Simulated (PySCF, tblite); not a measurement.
**C5H8FGeN: geometry, infrared bands and NMR shifts**

Aim: predict the infrared bands and NMR shifts of C5H8FGeN (`N#C[C@]1(F)CC[CH2][GeH2]1`).

Computed with tblite 0.8.0 and PySCF 2.14.0, with density-fitted response routines of our own, on a single molecule in the gas phase. Atoms count from 0, in the outputs and in this text.

## (1) The molecule as given

16 atoms, charge 0, multiplicity 1; geometry from: force field or distance geometry start.

Bonds of the start (Å): N0–C1 1.15, C1–C2 1.46, C2–F3 1.39, C2–C4 1.50, C4–C5 1.51, C5–C6 1.51, C6–Ge7 1.96, Ge7–C2 1.97, C4–H8 1.11, C4–H9 1.10, C5–H10 1.13, C5–H11 1.11, C6–H12 1.08, C6–H13 1.09, Ge7–H14 1.53, Ge7–H15 1.53.

## (2) Geometry optimisation with GFN2-xTB

What the job is given:

```
{"job": {"kind": "relax", "xc": "GFN2-xTB", "basis": "xTB"}, "charge": 0, "multiplicity": 1}
N     -3.389700     0.531100     0.841000
C     -2.391000     0.412400     0.275900
C     -1.113300     0.263300    -0.410900
F     -1.215000     0.483000    -1.774900
C     -0.501500    -1.047600    -0.015700
C      0.944600    -1.009100    -0.434400
C      1.651700     0.091900     0.320300
Ge     0.264800     1.476000     0.299900
H     -0.613700    -1.267600     1.063900
H     -1.008100    -1.846900    -0.583300
H      1.382500    -2.009600    -0.150500
H      1.064900    -0.929400    -1.530200
H      2.476000     0.454900    -0.282400
H      1.926300    -0.177200     1.343000
H     -0.092700     1.980600     1.704200
H      0.606500     2.603400    -0.677300
```

Run with:

```
$ OMP_NUM_THREADS=1 python probes_run.py task.json out
```

This one command runs all jobs of the session in turn.

What it wrote:

```text
step      E/eV     max force
  0    -661.18759    2.429
  1    -661.35986    2.281
  2    -661.30545    5.444
  3    -661.45850    0.689
  4    -661.48328    0.409
  5    -661.50402    0.409
  6    -661.51130    0.237
  7    -661.52046    0.186
  8    -661.52752    0.251
  9    -661.53369    0.210
 10    -661.53820    0.183
 11    -661.54203    0.143
 12    -661.54510    0.166
 13    -661.54754    0.135
 14    -661.54927    0.095
 15    -661.55043    0.081
 16    -661.55145    0.111
 17    -661.55251    0.108
 18    -661.55343    0.081
 19    -661.55415    0.073
 20    -661.55477    0.060
 21    -661.55546    0.076
 22    -661.55630    0.090
 23    -661.55724    0.087
 24    -661.55801    0.077
 25    -661.55850    0.048
 26    -661.55880    0.049
 27    -661.55910    0.047
 28    -661.55943    0.058
 29    -661.55970    0.046
 30    -661.55987    0.027
 31    -661.55999    0.028
 32    -661.56014    0.041
 33    -661.56036    0.054
 34    -661.56061    0.045
 35    -661.56083    0.039
 36    -661.56102    0.042
 37    -661.56124    0.040
 38    -661.56153    0.054
 39    -661.56184    0.046
 40    -661.56215    0.040
 41    -661.56245    0.048
 42    -661.56278    0.050
 43    -661.56308    0.043
 44    -661.56331    0.039
 45    -661.56348    0.030
 46    -661.56366    0.037
 47    -661.56387    0.043
 48    -661.56406    0.033
 49    -661.56420    0.024
 50    -661.56432    0.029
 51    -661.56444    0.035
 52    -661.56457    0.027
 53    -661.56469    0.024
 54    -661.56479    0.024
 55    -661.56489    0.036
 56    -661.56501    0.041
 57    -661.56516    0.032
 58    -661.56532    0.035
 59    -661.56547    0.034
 60    -661.56559    0.037
 61    -661.56569    0.036
 62    -661.56577    0.022
 63    -661.56582    0.017
 64    -661.56587    0.018
 65    -661.56592    0.020
 66    -661.56597    0.023
 67    -661.56601    0.018
 68    -661.56604    0.014
 69    -661.56607    0.012
 70    -661.56610    0.014
 71    -661.56614    0.021
 72    -661.56618    0.022
 73    -661.56622    0.015
 74    -661.56625    0.013
 75    -661.56628    0.013
 76    -661.56631    0.014
 77    -661.56633    0.013
 78    -661.56635    0.009
```

Relaxation path: (not every step is listed) (the energy doesn't fall at every step)

| step | energy from step 0 (eV) | largest force (eV/Å) |
| --- | --- | --- |
| 0 | 0.0000 | 2.4292 |
| 1 | -0.1723 | 2.2812 |
| 2 | -0.1179 | 5.4444 |
| 3 | -0.2709 | 0.6894 |
| 4 | -0.2957 | 0.4095 |
| 5 | -0.3164 | 0.4085 |
| 6 | -0.3237 | 0.2367 |
| 7 | -0.3329 | 0.1856 |
| 8 | -0.3399 | 0.2507 |
| 14 | -0.3617 | 0.0951 |
| 20 | -0.3672 | 0.0599 |
| 26 | -0.3712 | 0.0488 |
| 32 | -0.3726 | 0.0411 |
| 38 | -0.3739 | 0.0537 |
| 44 | -0.3757 | 0.0387 |
| 50 | -0.3767 | 0.0287 |
| 56 | -0.3774 | 0.0414 |
| 62 | -0.3782 | 0.0224 |
| 68 | -0.3785 | 0.0137 |
| 73 | -0.3786 | 0.0154 |
| 74 | -0.3787 | 0.0133 |
| 75 | -0.3787 | 0.0132 |
| 76 | -0.3787 | 0.0145 |
| 77 | -0.3787 | 0.0131 |
| 78 | -0.3788 | 0.0095 |

Distances of close pairs at the start and the end, largest changes first:

| bond | before (Å) | after (Å) | change (Å) |
| --- | --- | --- | --- |
| C2–Ge7 | 1.969 | 2.026 | +0.058 |
| C5–H10 | 1.128 | 1.091 | -0.037 |
| Ge7–H14 | 1.534 | 1.505 | -0.030 |
| Ge7–H15 | 1.531 | 1.501 | -0.030 |
| C2–C4 | 1.500 | 1.528 | +0.028 |
| C6–Ge7 | 1.960 | 1.988 | +0.028 |
| C1–C2 | 1.458 | 1.431 | -0.027 |
| C4–C5 | 1.506 | 1.528 | +0.022 |

The next job starts from the end point, and lists it.

## (3) Infrared spectrum with GFN2-xTB

What the job is given:

```
{"job": {"kind": "ir", "xc": "GFN2-xTB", "basis": "xTB"}, "charge": 0, "multiplicity": 1}
N     -3.366342     0.531379     0.933765
C     -2.389314     0.399880     0.351762
C     -1.127870     0.258565    -0.309137
F     -1.279556     0.483584    -1.684487
C     -0.505021    -1.119698    -0.091979
C      0.978345    -1.042582    -0.450470
C      1.631314     0.079202     0.359217
Ge     0.309295     1.561342     0.277063
H     -0.624120    -1.385184     0.962035
H     -1.020899    -1.864713    -0.700959
H      1.464199    -2.000245    -0.257053
H      1.068642    -0.826772    -1.517654
H      2.611236     0.336704    -0.036804
H      1.764031    -0.233924     1.396339
H     -0.008419     2.256922     1.572836
H      0.486880     2.574483    -0.815885
```

What it wrote:

```text
mode    cm-1     km/mol
  1      69.6      0.67
  2     106.4      2.64
  3     161.8      5.87
  4     215.4      6.75
  5     220.8      3.25
  6     291.3     10.46
  7     364.4      0.25
  8     404.5      9.23
  9     416.1     24.02
 10     489.2     24.63
 11     531.7      3.10
 12     550.9     16.68
 13     578.8     17.95
 14     589.8     20.78
 15     610.8    174.94
 16     771.2     64.73
 17     801.2    134.42
 18     818.1     70.88
 19     926.1      8.91
 20     936.1     14.80
 21     977.8     27.30
 22    1016.8     24.86
 23    1078.1     11.74
 24    1092.8     11.41
 25    1133.6     10.97
 26    1165.6      4.22
 27    1216.1      1.47
 28    1243.0      0.79
 29    1311.0      1.91
 30    1327.2      0.51
 31    1447.0      2.56
 32    1459.4      4.27
 33    1487.8      2.51
 34    1953.5    207.70
 35    2034.6    422.61
 36    2382.6    249.44
 37    2958.8     10.01
 38    2962.5     12.42
 39    2976.0     63.10
 40    2983.8     13.91
 41    2990.5     50.41
 42    3004.4     21.32
```

Which atoms move in the most intense modes:

```csv
cm⁻¹,km/mol,atoms
611,174.9,"H14 39 %, C6 17 %, H15 16 %"
771,64.7,"H12 31 %, C6 27 %, H13 19 %"
801,134.4,"H15 36 %, H14 30 %"
818,70.9,"H14 15 %, H15 13 %, C2 13 %, C4 12 %"
1954,207.7,"H14 66 %, H15 33 %"
2035,422.6,"H15 66 %, H14 32 %"
2383,249.4,"C1 60 %, N0 40 %"
2976,63.1,"H11 63 %, H8 15 %"
```

## (4) Nuclear shieldings: PBE0/pcSseg-1

The job, as its differences from that of step 3:

```diff
@@ -1,2 +1,2 @@
-{"job": {"kind": "ir", "xc": "GFN2-xTB", "basis": "xTB"}, "charge": 0, "multiplicity": 1}
+{"job": {"kind": "nmr", "xc": "PBE0", "basis": "pcSseg-1"}, "charge": 0, "multiplicity": 1}
 N     -3.366342     0.531379     0.933765
```

With the program's defaults for keys left out, this is: GIAO PBE0/pcSseg-1 NMR shielding, non-relativistic, gas phase.

What it wrote:

```text
coarse grid: 63512 points
cycle   1  E = -2425.8755782542  dE =  3.573e-01  |g| = 1.057e+00  |ddm| = 3.804e+00
cycle   2  E = -2425.6406381106  dE =  2.349e-01  |g| = 1.493e+00  |ddm| = 1.686e+00
cycle   3  E = -2425.9677795914  dE = -3.271e-01  |g| = 4.129e-01  |ddm| = 1.315e+00
cycle   4  E = -2426.0009528164  dE = -3.317e-02  |g| = 1.057e-01  |ddm| = 3.304e-01
cycle   5  E = -2426.0028796150  dE = -1.927e-03  |g| = 3.038e-02  |ddm| = 9.486e-02
cycle   6  E = -2426.0030300030  dE = -1.504e-04  |g| = 5.626e-03  |ddm| = 2.364e-02
cycle   7  E = -2426.0030343146  dE = -4.312e-06  |g| = 1.486e-03  |ddm| = 5.798e-03
final grid: 134656 points
cycle   8  E = -2426.0029978499  dE =  1.456e-07  |g| = 1.782e-03  |ddm| = 3.794e-03
cycle   9  E = -2426.0029972427  dE =  6.072e-07  |g| = 2.437e-03  |ddm| = 3.630e-03
cycle  10  E = -2426.0029985869  dE = -1.344e-06  |g| = 2.613e-04  |ddm| = 2.048e-03
cycle  11  E = -2426.0029985997  dE = -1.280e-08  |g| = 1.066e-04  |ddm| = 2.570e-04
cycle  12  E = -2426.0029986021  dE = -2.361e-09  |g| = 1.076e-05  |ddm| = 8.013e-05
cycle  13  E = -2426.0029986021  dE = -1.683e-11  |g| = 3.935e-06  |ddm| = 1.127e-05
converged SCF energy = -2426.0029986021

GIAO shielding tensors (ppm)
atom      isotropic    diamagn.    paramagn.     s11        s22        s33       span
  0 N      -50.655     339.462    -390.118   -212.529   -170.926    231.489    444.018
  1 C       62.943     259.280    -196.337    -59.253    -51.304    299.386    358.639
  2 C       99.705     245.521    -145.816     55.054     91.229    152.831     97.776
  3 F      381.305     475.007     -93.702    321.782    397.777    424.357    102.574
  4 C      139.787     248.107    -108.320    125.438    139.026    154.898     29.460
  5 C      157.454     247.537     -90.083    131.256    168.557    172.549     41.293
  6 C      171.623     249.864     -78.241    153.076    169.062    192.731     39.654
  7 Ge    1398.300    2754.510   -1356.210   1272.200   1392.069   1530.630    258.430
  8 H       30.226      31.000      -0.774     25.807     28.690     36.181     10.374
  9 H       28.988      29.355      -0.367     24.282     27.486     35.196     10.914
 10 H       29.513      29.297       0.216     23.450     27.313     37.774     14.323
 11 H       29.810      30.490      -0.680     25.565     27.629     36.235     10.669
 12 H       30.122      29.114       1.008     24.770     27.005     38.592     13.822
 13 H       30.561      30.038       0.522     25.120     27.809     38.753     13.633
 14 H       26.919      28.592      -1.673     20.574     21.578     38.606     18.033
 15 H       27.143      28.480      -1.337     20.743     21.945     38.740     17.997
```

Wall time 1.7 min (1 thread of Intel Xeon at 2.50GHz, shared host); peak memory 0.84 GiB.

Shifts follow as δ = σ(reference) − σ, with reference shieldings (ppm) from runs at the same level and on the same kind of geometry: 1H TMS 31.72, 13C TMS 186.9, 19F CFCl3 170.9, 15N NH3 267.7, 73Ge GeMe4 1331. The references are single molecules in the gas phase, so shifts against H2O, NH3, PH3, H3PO4 or CFCl3 are not on the usual liquid scales and can be off by tens of ppm.

| atoms | environment | σ (ppm) | δ (ppm) |
| --- | --- | --- | --- |
| C1 | nitrile carbon | 62.9 | 124.0 |
| C2 | fully substituted sp3 carbon bonded to F and Ge, α to a nitrile | 99.7 | 87.2 |
| C4 | sp3 CH2 in a ring | 139.8 | 47.1 |
| C5 | sp3 CH2 in a ring | 157.5 | 29.5 |
| C6 | sp3 CH2 bonded to Ge | 171.6 | 15.3 |
| H14 | hydrogen on a germanium bonded to 2 C, in a 5-membered ring | 26.92 | 4.80 |
| H15 | hydrogen on a germanium bonded to 2 C, in a 5-membered ring | 27.14 | 4.57 |
| H9 | hydrogen on an sp3 CH2 in a ring | 28.99 | 2.73 |
| H10 | hydrogen on an sp3 CH2 in a ring | 29.51 | 2.20 |
| H11 | hydrogen on an sp3 CH2 in a ring | 29.81 | 1.91 |
| H12 | hydrogen on an sp3 CH2 bonded to Ge | 30.12 | 1.59 |
| H8 | hydrogen on an sp3 CH2 in a ring | 30.23 | 1.49 |
| H13 | hydrogen on an sp3 CH2 bonded to Ge | 30.56 | 1.16 |
| N0 | nitrile nitrogen | -50.7 | 318.4 |
| F3 | fluorine on an sp3 carbon | 381.3 | -210.4 |
| Ge7 | germanium bonded to 2 C, 2 H, in a 5-membered ring | 1398 | -67 |

Charges from the same density, by scheme (e):

```csv
atoms,Mulliken,IAO,Hirshfeld,ESP fit
N0,-0.24,-0.23,-0.22,-0.44
C1,0.19,0.13,0.06,0.31
C2,-0.20,0.05,0.04,0.16
F3,-0.32,-0.31,-0.11,-0.22
C4,-0.14,-0.26,-0.07,-0.23
C5,-0.21,-0.26,-0.07,0.02
C6,-0.47,-0.50,-0.14,-0.28
Ge7,0.49,0.62,0.35,0.32
```

Mayer bond orders: N0–C1 3.04, C1–C2 0.94, C2–F3 0.81, C2–C4 0.96, C4–C5 1.03, C5–C6 1.01, C6–Ge7 0.97, Ge7–C2 0.77.

Ring of atoms C2, C4, C5, C6, Ge7: NICS(0) -4.8, NICS(1) -3.8, NICS(1)zz -1.8 ppm (means of both faces).

## (5) Summary of results

```
                                 quantity                                               value
strongest single infrared mode (GFN2-xTB)                               2035 cm⁻¹, 423 km/mol
             zero-point energy (GFN2-xTB)                                       71.6 kcal/mol
   13C shifts against TMS (PBE0/pcSseg-1)                   124.0, 87.2, 47.1, 29.5, 15.3 ppm
    1H shifts against TMS (PBE0/pcSseg-1)  4.80, 4.57, 2.73, 2.20, 1.91, 1.59, 1.49, 1.16 ppm
   15N shifts against NH3 (PBE0/pcSseg-1)                                           318.4 ppm
 19F shifts against CFCl3 (PBE0/pcSseg-1)                                          -210.4 ppm
73Ge shifts against GeMe4 (PBE0/pcSseg-1)                                             -67 ppm
```

Relaxing lowered the energy by 0.379 eV in 78 steps; the close pair that moved most is C2–Ge7, from 1.969 to 2.026 Å. All 42 modes are real, so the xTB geometry is a minimum. The strongest single mode, at 2035 cm⁻¹, moves mainly H15. Unscaled tight-binding wavenumbers are off by several per cent, some by more. Its intensities can rank the bands wrongly. C1 (nitrile carbon) lies farthest downfield among carbon, at 124.0 ppm; this is the usual window of a C≡N carbon, which has no attached hydrogen. At PBE0/pcSseg-1: Shielding is most anisotropic at N0 (span 444 ppm, paramagnetic term -390 ppm). Spin-orbit coupling is left out, which matters for shieldings and couplings at and beside the heavy atoms.
